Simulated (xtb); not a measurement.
# TeClF5 (SMILES F[Te](F)(F)(F)(F)Cl): GFN1-xTB

What is the energy difference between two shapes of TeClF5 at GFN1-xTB? 

The results are computed with xtb 6.7.1 later snapshot.

### 1 The structure to begin with

The species is TeClF5 (7 atoms), meant as a singlet with charge 0. As SMILES, `F[Te](F)(F)(F)(F)Cl`. The shape comes from GFN2-xTB, which is rough for such elements, and wasn't checked as a minimum.

Bond lengths: Te1–Cl2 2.273 Å, Te1–F3 1.888 Å, Te1–F4 1.918 Å, Te1–F5 1.917 Å, Te1–F6 1.917 Å, Te1–F7 1.917 Å. Some angles: Cl2–Te1–F3 180.0°, Cl2–Te1–F4 95.5°, Cl2–Te1–F5 95.5°, Cl2–Te1–F6 95.4°, Cl2–Te1–F7 95.4°, F3–Te1–F4 84.5°, F3–Te1–F5 84.5°, F3–Te1–F6 84.6°, F3–Te1–F7 84.6°, F4–Te1–F5 169.0°.

### 2 Energy and forces at GFN1-xTB

The input, start.xyz:

```xyz
7
ClF5Te
Te    -0.00086000    -0.00020000     0.04874000
Cl    -0.01793000    -0.01093000     2.32206000
F      0.01302000     0.00906000    -1.83911000
F      1.90950000     0.00591000    -0.11964000
F     -1.90721000    -0.00504000    -0.14912000
F     -0.00404000     1.90903000    -0.12230000
F      0.00752000    -1.90783000    -0.14062000
```

On the command line:

```bash
$ xtb start.xyz --gfn 1 --json --grad > xtb.out 2> xtb.err
```

Standard output, shortened:

```text
* xtb version 6.7.1
[...]
          :  # basis functions                  40          :
[...]
          :  # electrons                        48          :
[...]
          :  Hamiltonian                  GFN1-xTB          :
[...]
          :  net charge                          0          :
          :  unpaired electrons                  0          :
[...]
   *** convergence criteria satisfied after 10 iterations ***
[...]
         ::                     SUMMARY                     ::
         :::::::::::::::::::::::::::::::::::::::::::::::::::::
         :: total energy             -33.690585893848 Eh    ::
         :: gradient norm              0.018793521489 Eh/a0 ::
         :: HOMO-LUMO gap              2.911093150873 eV    ::
         ::.................................................::
         :: SCC energy               -33.704330337109 Eh    ::
         :: -> electrostatic           0.114568136658 Eh    ::
         :: repulsion energy           0.016331876842 Eh    ::
         :: dispersion energy         -0.002587433581 Eh    ::
         :: halogen bond corr.         0.000000000000 Eh    ::
         :: add. restraining           0.000000000000 Eh    ::
         :: total charge              -0.000000000000 e     ::
         :::::::::::::::::::::::::::::::::::::::::::::::::::::
[...]
        24        2.0000           -0.5516395             -15.0109 (HOMO)
        25                         -0.4446588             -12.0998 (LUMO)
[...]
     #   Z sym  total        # sym  WBO       # sym  WBO       # sym  WBO
 ---------------------------------------------------------------------------
     1  52      4.728 --     3      0.791     5      0.791     6      0.791
                             7      0.791     4      0.790     2      0.775
     2  17      1.369 --     1      0.775     6      0.141     7      0.141
                             5      0.141     4      0.141
     3   9      1.255 --     1      0.791     5      0.109     4      0.109
                             6      0.109     7      0.109
     4   9      1.219 --     1      0.790     2      0.141     3      0.109
     5   9      1.220 --     1      0.791     2      0.141     3      0.109
     6   9      1.220 --     1      0.791     2      0.141     3      0.109
     7   9      1.220 --     1      0.791     2      0.141     3      0.109
 ---------------------------------------------------------------------------
[...]
          | TOTAL ENERGY              -33.690585893848 Eh   |
          | GRADIENT NORM               0.018793521489 Eh/α |
          | HOMO-LUMO GAP               2.911093150873 eV   |
           -------------------------------------------------
[...]
```

Standard error:

```text
normal termination of xtb
```

It took 0.034 s on 1 thread of Arm Neoverse N1, shared host.

### 3 The distorted shape: the charge distribution at GFN1-xTB

The input, geo.gen:

```
7 C
 Te Cl F
   1  1      0.01103800      0.00998500      0.05858200
   2  2      0.02540900     -0.00590900      2.34652500
   3  3      0.04187600      0.05535200     -1.85766600
   4  3      1.90951100      0.03928900     -0.16466300
   5  3     -1.90214200     -0.01808900     -0.19132200
   6  3      0.02209400      1.87607200     -0.13776300
   7  3     -0.03294500     -1.91856300     -0.17592900
```

On the command line:

```bash
$ xtb --dipole --cma --gfn 1 --vfukui -- geo.gen > out.txt
```

Standard output:

```text
* xtb version 6.7.1
   ID    Z sym.   atoms
    1   52 Te     1
    2   17 Cl     2
    3    9 F      3-7

           -------------------------------------------------
          |                Calculation Setup                |
           -------------------------------------------------

          program call               : xtb --dipole --cma --gfn 1 --vfukui -- geo.gen
          coordinate file            : geo.gen
          omp threads                :                     1

           -------------------------------------------------
          |                 G F N 1 - x T B                 |
           -------------------------------------------------

      * Hamiltonian:
        H0-scaling (s, p, d)           1.850000    2.250000    2.000000
        zeta-weighting                 0.000000
      * Dispersion:
        s8                             2.400000
        a1                             0.630000
        a2                             5.000000
        s9                             0.000000
      * Repulsion:
        kExp                           1.500000
        rExp                           1.000000
      * Coulomb:
        alpha                          2.000000
        third order                    atomic
        anisotropic                    false
      * Halogen bond correction:
        rad-scale                      1.300000
        damping                        0.440000

          ...................................................
          :                      SETUP                      :
          :.................................................:
          :  # basis functions                  40          :
          :  # atomic orbitals                  38          :
          :  # shells                           16          :
          :  # electrons                        48          :
          :  # halogen bonds                     0          :
          :  max. iterations                   250          :
          :  Hamiltonian                  GFN1-xTB          :
          :  restarted?                      false          :
          :  GBSA solvation                  false          :
          :  PC potential                    false          :
          :  electronic temp.          300.0000000     K    :
          :  accuracy                    1.0000000          :
          :  -> integral cutoff          0.2500000E+02      :
          :  -> integral neglect         0.1000000E-07      :
          :  -> SCF convergence          0.1000000E-05 Eh   :
          :  -> wf. convergence          0.2000000E-04 e    :
          :  Broyden damping             0.4000000          :
          :  net charge                          0          :
          :  unpaired electrons                  0          :
          ...................................................

 iter      E             dE          RMSdq      gap      omega  full diag
   1    -33.5637008 -0.335637E+02  0.670E+00    2.09       0.0  T
   2    -33.6204274 -0.567266E-01  0.525E+00    2.89       1.0  T
   3    -33.6959424 -0.755150E-01  0.249E+00    2.91       1.0  T
   4    -33.6997358 -0.379338E-02  0.601E-01    2.81       1.0  T
   5    -33.7006540 -0.918242E-03  0.311E-02    2.87       1.2  T
   6    -33.7006698 -0.157882E-04  0.971E-03    2.86       3.9  T
   7    -33.7006689  0.885932E-06  0.991E-03    2.86       3.8  T
   8    -33.7006699 -0.948311E-06  0.149E-03    2.86      25.4  T
   9    -33.7006699 -0.250731E-07  0.585E-05    2.86     645.7  T
  10    -33.7006699 -0.367990E-10  0.352E-06    2.86   10748.4  T

   *** convergence criteria satisfied after 10 iterations ***

         #    Occupation            Energy/Eh            Energy/eV
      -------------------------------------------------------------
         1        2.0000           -1.3405050             -36.4770
       ...           ...                  ...                  ...
        18        2.0000           -0.5823483             -15.8465
        19        2.0000           -0.5795065             -15.7692
        20        2.0000           -0.5747033             -15.6385
        21        2.0000           -0.5742683             -15.6266
        22        2.0000           -0.5736956             -15.6111
        23        2.0000           -0.5530960             -15.0505
        24        2.0000           -0.5529668             -15.0470 (HOMO)
        25                         -0.4477962             -12.1852 (LUMO)
        26                         -0.2351222              -6.3980
        27                         -0.2232130              -6.0739
        28                         -0.2098158              -5.7094
        29                         -0.1514939              -4.1224
       ...                                ...                  ...
        38                          0.8424606              22.9245
      -------------------------------------------------------------
                  HL-Gap            0.1051706 Eh            2.8618 eV
             Fermi-level           -0.5003815 Eh          -13.6161 eV

 SCC (total)                   0 d,  0 h,  0 min,  0.011 sec
 SCC setup                      ...        0 min,  0.000 sec (  0.789%)
 Dispersion                     ...        0 min,  0.000 sec (  0.281%)
 classical contributions        ...        0 min,  0.000 sec (  0.064%)
 integral evaluation            ...        0 min,  0.002 sec ( 22.598%)
 iterations                     ...        0 min,  0.004 sec ( 36.511%)
 molecular gradient             ...        0 min,  0.004 sec ( 37.924%)
 printout                       ...        0 min,  0.000 sec (  1.696%)

         :::::::::::::::::::::::::::::::::::::::::::::::::::::
         ::                     SUMMARY                     ::
         :::::::::::::::::::::::::::::::::::::::::::::::::::::
         :: total energy             -33.687767649964 Eh    ::
         :: gradient norm              0.037339240013 Eh/a0 ::
         :: HOMO-LUMO gap              2.861837577515 eV    ::
         ::.................................................::
         :: SCC energy               -33.700669911398 Eh    ::
         :: -> electrostatic           0.114893068569 Eh    ::
         :: repulsion energy           0.015483942688 Eh    ::
         :: dispersion energy         -0.002581681254 Eh    ::
         :: halogen bond corr.         0.000000000000 Eh    ::
         :: add. restraining           0.000000000000 Eh    ::
         :: total charge               0.000000000000 e     ::
         :::::::::::::::::::::::::::::::::::::::::::::::::::::

Fukui index Calculation

Run single point for reduced species

 iter      E             dE          RMSdq      gap      omega  full diag
   1    -34.0361701 -0.340362E+02  0.158E+00    5.79       0.0  T
   2    -34.0369119 -0.741857E-03  0.102E+00    5.87       1.0  T
   3    -34.0368501  0.618579E-04  0.266E-01    6.08       1.0  T
   4    -34.0371365 -0.286440E-03  0.123E-01    6.01       1.0  T
   5    -34.0372060 -0.694529E-04  0.516E-02    6.01       1.0  T
   6    -34.0372231 -0.171576E-04  0.159E-02    6.02       2.4  T
   7    -34.0372239 -0.788982E-06  0.598E-03    6.02       6.3  T
   8    -34.0372241 -0.228028E-06  0.499E-04    6.02      75.8  T
   9    -34.0372241 -0.162083E-08  0.753E-05    6.02     501.9  T
  10    -34.0372241 -0.383338E-10  0.217E-05    6.02    1741.4  T
     SCC iter.                  ...        0 min,  0.004 sec
     gradient                   ...        0 min,  0.004 sec

Run single point for oxidized species

 iter      E             dE          RMSdq      gap      omega  full diag
   1    -32.9700712 -0.329701E+02  0.347E+00    2.86       0.0  T
   2    -32.6979894  0.272082E+00  0.460E+00    2.45       1.0  T
   3    -32.9734685 -0.275479E+00  0.240E+00    3.00       1.0  T
   4    -32.9904319 -0.169634E-01  0.189E+00    3.04       1.0  T
   5    -32.8567985  0.133633E+00  0.347E+00    3.13       1.0  T
   6    -32.8760707 -0.192722E-01  0.323E+00    3.11       1.0  T
   7    -33.0233293 -0.147259E+00  0.380E-01    3.17       1.0  T
   8    -33.0033357  0.199936E-01  0.131E+00    3.11       1.0  T
   9    -33.0116798 -0.834405E-02  0.984E-01    3.16       1.0  T
  10    -32.9075714  0.104108E+00  0.292E+00    3.16       1.0  T
  11    -33.0025303 -0.949589E-01  0.131E+00    3.12       1.0  T
  12    -33.0181918 -0.156616E-01  0.677E-01    3.19       1.0  T
  13    -33.0187648 -0.572938E-03  0.696E-01    3.20       1.0  T
  14    -33.0194792 -0.714381E-03  0.636E-01    3.18       1.0  T
  15    -33.0248026 -0.532341E-02  0.169E-01    3.19       1.0  T
  16    -33.0247896  0.129468E-04  0.172E-01    3.19       1.0  T
  17    -33.0250766 -0.287030E-03  0.979E-02    3.19       1.0  T
  18    -33.0251064 -0.297951E-04  0.877E-02    3.19       1.0  T
  19    -33.0251619 -0.554098E-04  0.580E-02    3.19       1.0  T
  20    -33.0251937 -0.318410E-04  0.369E-02    3.19       1.0  T
  21    -33.0251927  0.973329E-06  0.361E-02    3.19       1.0  T
  22    -33.0252084 -0.156688E-04  0.163E-02    3.19       2.3  T
  23    -33.0252096 -0.125654E-05  0.123E-02    3.19       3.1  T
  24    -33.0252119 -0.222929E-05  0.176E-03    3.19      21.5  T
  25    -33.0252118  0.115977E-06  0.324E-03    3.19      11.7  T
  26    -33.0252119 -0.161199E-06  0.167E-04    3.19     226.3  T
  27    -33.0252119 -0.270255E-09  0.879E-05    3.19     429.8  T
     SCC iter.                  ...        0 min,  0.009 sec
     gradient                   ...        0 min,  0.004 sec

Fukui functions:
     #        f(+)     f(-)     f(0)
     1Te      0.016    0.037    0.027
     2Cl      0.406    0.440    0.423
     3F       0.122    0.126    0.124
     4F       0.112    0.099    0.106
     5F       0.116    0.103    0.110
     6F       0.108    0.089    0.099
     7F       0.120    0.105    0.112

           -------------------------------------------------
          |                Property Printout                |
           -------------------------------------------------

    * Orbital Energies and Occupations

         #    Occupation            Energy/Eh            Energy/eV
      -------------------------------------------------------------
         1        2.0000           -1.3405050             -36.4770
       ...           ...                  ...                  ...
        12        2.0000           -0.6061704             -16.4947
        13        2.0000           -0.6028322             -16.4039
        14        2.0000           -0.5905441             -16.0695
        15        2.0000           -0.5901781             -16.0596
        16        2.0000           -0.5882741             -16.0078
        17        2.0000           -0.5869161             -15.9708
        18        2.0000           -0.5823483             -15.8465
        19        2.0000           -0.5795065             -15.7692
        20        2.0000           -0.5747033             -15.6385
        21        2.0000           -0.5742683             -15.6266
        22        2.0000           -0.5736956             -15.6111
        23        2.0000           -0.5530960             -15.0505
        24        2.0000           -0.5529668             -15.0470 (HOMO)
        25                         -0.4477962             -12.1852 (LUMO)
        26                         -0.2351222              -6.3980
        27                         -0.2232130              -6.0739
        28                         -0.2098158              -5.7094
        29                         -0.1514939              -4.1224
        30                         -0.1512460              -4.1156
        31                         -0.1092998              -2.9742
        32                         -0.1022201              -2.7815
        33                         -0.0138919              -0.3780
        34                          0.0338544               0.9212
        35                          0.0849924               2.3128
       ...                                ...                  ...
        38                          0.8424606              22.9245
      -------------------------------------------------------------
                  HL-Gap            0.1051706 Eh            2.8618 eV
             Fermi-level           -0.5003815 Eh          -13.6161 eV

  Mulliken/CM5 charges         n(s)   n(p)   n(d)
     1      0.71310  0.93243   1.974  2.281  1.031
     2      0.22859  0.21025   1.948  4.838 -0.014
     3     -0.16941 -0.20911   1.831  5.338  0.000
     4     -0.19363 -0.23424   1.836  5.358  0.000
     5     -0.19601 -0.23483   1.841  5.355  0.000
     6     -0.18367 -0.22797   1.826  5.358  0.000
     7     -0.19897 -0.23653   1.845  5.354  0.000

Wiberg/Mayer (AO) data.
largest (>0.10) Wiberg bond orders for each atom

 ---------------------------------------------------------------------------
     #   Z sym  total        # sym  WBO       # sym  WBO       # sym  WBO
 ---------------------------------------------------------------------------
     1  52      4.718 --     6      0.817     4      0.796     5      0.785
                             2      0.776     7      0.774     3      0.770
     2  17      1.364 --     1      0.776     7      0.144     5      0.139
                             4      0.139     6      0.139
     3   9      1.234 --     1      0.770     7      0.111     4      0.109
                             5      0.109     6      0.107
     4   9      1.224 --     1      0.796     2      0.139     3      0.109
     5   9      1.218 --     1      0.785     2      0.139     3      0.109
     6   9      1.243 --     1      0.817     2      0.139     3      0.107
     7   9      1.213 --     1      0.774     2      0.144     3      0.111
 ---------------------------------------------------------------------------

Topologies differ in total number of bonds
Writing topology from bond orders to xtbtopo.mol

 dipole moment from electron density (au)
     X       Y       Z
   2.0896  -0.0597  -0.0583  total (Debye):    5.315

           -------------------------------------------------
          | TOTAL ENERGY              -33.687767649964 Eh   |
          | GRADIENT NORM               0.037339240013 Eh/α |
          | HOMO-LUMO GAP               2.861837577515 eV   |
           -------------------------------------------------

------------------------------------------------------------------------
------------------------------------------------------------------------
 total:
 * wall-time:     0 d,  0 h,  0 min,  0.045 sec
 *  cpu-time:     0 d,  0 h,  0 min,  0.045 sec
 * ratio c/w:     0.999 speedup
 SCF:
 * wall-time:     0 d,  0 h,  0 min,  0.011 sec
 *  cpu-time:     0 d,  0 h,  0 min,  0.011 sec
 * ratio c/w:     0.999 speedup
```

Standard error:

```text
normal termination of xtb
```

Wall time 0.06 s (1 thread of Arm Neoverse N1, shared host).

Atomic charges (e):

| atom | Mulliken |
| --- | --- |
| Te1 | +0.713 |
| Cl2 | +0.229 |
| F3 | -0.169 |
| F4 | -0.194 |
| F5 | -0.196 |
| F6 | -0.184 |
| F7 | -0.199 |

### 4 Results

At GFN1-xTB:

| quantity | value |
| --- | --- |
| first shape: total energy | -33.69059 Eh |
| first shape: dipole moment | 4.78 D |
| first shape: HOMO energy | -15.01 eV |
| first shape: LUMO energy | -12.10 eV |
| first shape: HOMO–LUMO gap | 2.91 eV |
| first shape: dispersion energy | -6.79 kJ/mol |
| first shape: largest force on an atom | 0.425 eV/Å |
| distorted shape: total energy | -33.68777 Eh |
| distorted shape: dipole moment | 5.32 D |
| distorted shape: HOMO energy | -15.05 eV |
| distorted shape: LUMO energy | -12.19 eV |
| distorted shape: HOMO–LUMO gap | 2.86 eV |
| distorted shape: dispersion energy | -6.78 kJ/mol |
| energy change with the atoms displaced | 0.077 eV |

With the atoms displaced the energy rises by 0.08 eV (1.8 kcal/mol). The first shape isn't relaxed at this level, so the change isn't measured from a minimum. The largest force (first shape) is 0.42 eV/Å: the shape isn't a stationary point for this species at this level. Mulliken charges (distorted shape) run from -0.20 on F7 to +0.71 on Te1.
